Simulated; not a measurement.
# SiH2O2F2 (SMILES O[Si](O)(F)F): BCCD(T)/def2-SVP

Aim: the energy change on altering one bond length of SiH2O2F2 at BCCD(T)/def2-SVP, from 2 runs. 

Program for the calculation: unnamed code.

82 further runs of the same task are left out: 82 set aside as unsound or not needed.

## (1) The structure to begin with

SiH2O2F2: 7 atoms, total charge 0, spin state singlet. SMILES: `O[Si](O)(F)F`. Geometry: relaxed at PBE0-D4/def2-TZVP. This is one conformer, not always the lowest.

Bond lengths: O1–Si2 1.609 Å, Si2–O3 1.609 Å, Si2–F4 1.583 Å, Si2–F5 1.583 Å, O1–H6 0.957 Å, O3–H7 0.957 Å. Angles: O1–Si2–O3 107.3°, O1–Si2–F4 112.2°, O1–Si2–F5 110.1°, O3–Si2–F4 110.1°, O3–Si2–F5 112.2°, F4–Si2–F5 104.9°, Si2–O1–H6 118.9°, Si2–O3–H7 118.9°.

## (2) The energy at BCCD(T)/def2-SVP

Contents of input.yaml:

```yaml
crystal:
  periodic: [false, false, false]
  atoms:
    - {symbol: O, position_ang: [-1.123000, 0.443800, 0.890500]}
    - {symbol: Si, position_ang: [-0.011100, -0.018100, -0.177300]}
    - {symbol: O, position_ang: [1.321200, -0.386600, 0.646700]}
    - {symbol: F, position_ang: [-0.483500, -1.262700, -1.033600]}
    - {symbol: F, position_ang: [0.238000, 1.131800, -1.236100]}
    - {symbol: H, position_ang: [-1.829300, 1.022300, 0.602200]}
    - {symbol: H, position_ang: [1.948900, -0.998500, 0.262000]}
basis:
  gaussian:
    orbitals: def2-SVP
correlation:
  method: bccd_t
  frozen_orbitals: {F: 1, H: 0, O: 1, Si: 5}
magnetization:
  spin_polarized: false
accuracy: high
scf:
  omitted_lower_state_checks: [cluster_reference, increment]
```

Run with:

```console
$ dft run input.yaml --threads 1 --pin off --max-ram 3480MiB --events-out events.jsonl --progress --plain --runs-dir runs
```

The log of the run, shortened:

```text
Warning: RAYON_NUM_THREADS=1 ignored (pool sized by the plan → 1); use --threads N
Functional definition: HF
  name "HF"
[...]
1728 factors; integrals over basis functions are off by at most 3.3e-9 eV
[...]
mean field -17376.19869624 eV, -638.5635240762 hartree, gradient 1.5e-8 eV, S^2 0.000000; 0 other end points of the search recorded, 0 dependent functions left out
9 core orbitals not correlated: weight in the atoms' cores, before any rotation towards them, 1.000 or more for the frozen orbitals, at most 0.000 for the correlated occupied ones
reference -17376.19869624 eV, -638.5635240762 hartree; 16, 16 occupied and 59, 59 virtual orbitals, 1728 factors
second order -22.52371731 eV of doubles, -0.00000000 eV of singles
cycle   1  -22.42727079 eV  change    9.6e-2 eV  update   9.1e-2
[...]
cycle  19  -22.88941515 eV  change   -1.3e-9 eV  update   1.6e-9
perturbative correction -0.42251742 eV, -0.0155272290 hartree
Total energy: -17399.51062881 eV, -639.4202217970 hartree
Checks for a lower state left out: cluster_reference, increment
```

It took 18 s on 1 thread of Intel Xeon 6975P-C (Granite Rapids), shared host; peak memory 0.63 GiB.

## (3) The distorted shape

Contents of job.yaml:

```yaml
crystal:
  periodic: [false, false, false]
  atoms:
    - {symbol: O, position_ang: [-0.911137, 0.270272, 0.976979]}
    - {symbol: Si, position_ang: [0.200763, -0.191628, -0.090821]}
    - {symbol: O, position_ang: [1.533063, -0.560128, 0.733179]}
    - {symbol: F, position_ang: [-0.271637, -1.436228, -0.947121]}
    - {symbol: F, position_ang: [0.449863, 0.958272, -1.149621]}
    - {symbol: H, position_ang: [-1.829300, 1.022300, 0.602200]}
    - {symbol: H, position_ang: [2.160763, -1.172028, 0.348479]}
basis:
  gaussian:
    orbitals: def2-SVP
correlation:
  method: bccd_t
  frozen_orbitals: {F: 1, H: 0, O: 1, Si: 5}
accuracy: high
scf:
  omitted_lower_state_checks: [cluster_reference, increment]
```

Run with:

```console
$ dft run job.yaml --threads 1 --pin off --max-ram 3480MiB --events-out events.jsonl --progress --plain --runs-dir runs
```

The log of the run, shortened:

```text
Warning: RAYON_NUM_THREADS=1 ignored (pool sized by the plan → 1); use --threads N
[... 2 set-up lines as earlier in the session ...]
[...]
1729 factors; integrals over basis functions are off by at most 3.5e-9 eV
[...]
mean field -17374.68881919 eV, -638.5080371181 hartree, gradient 6.8e-8 eV, S^2 0.000000; 0 other end points of the search recorded, 0 dependent functions left out
9 core orbitals not correlated: weight in the atoms' cores, before any rotation towards them, 1.000 or more for the frozen orbitals, at most 0.000 for the correlated occupied ones
reference -17374.68881919 eV, -638.5080371181 hartree; 16, 16 occupied and 59, 59 virtual orbitals, 1729 factors
second order -22.78830334 eV of doubles, -0.00000000 eV of singles
cycle   1  -22.62796256 eV  change    1.6e-1 eV  update   9.6e-2
[...]
cycle  22  -23.14324093 eV  change    2.0e-9 eV  update   1.2e-9
perturbative correction -0.45166631 eV, -0.0165984307 hartree
Total energy: -17398.28372643 eV, -639.3751339660 hartree
Checks for a lower state left out: cluster_reference, increment
```

Wall time 17 s (1 thread of Intel Xeon 6975P-C (Granite Rapids), shared host); peak memory 0.63 GiB.

## (4) Summary of results

At BCCD(T)/def2-SVP, 9 core orbitals frozen:

| quantity | value |
| --- | --- |
| first shape: total energy | -639.42022 Eh |
| first shape: correlation energy (9 core orbitals frozen) | -856.7 mEh |
| first shape: (T) correction | -15.53 mEh |
| distorted shape: total energy | -639.37513 Eh |
| distorted shape: correlation energy (9 core orbitals frozen) | -867.1 mEh |
| distorted shape: (T) correction | -16.60 mEh |
| energy change with the O1–H6 bond stretched from 0.957 to 1.245 Å | 1.227 eV |

**Reading.** With the O1–H6 bond stretched from 0.957 to 1.245 Å the energy rises by 1.23 eV (118 kJ/mol). The first shape isn't relaxed at this level, so the change isn't measured from a minimum. The triples (first shape) make up 1.8 % of the correlation energy. The triples (distorted shape) make up 1.9 % of the correlation energy.
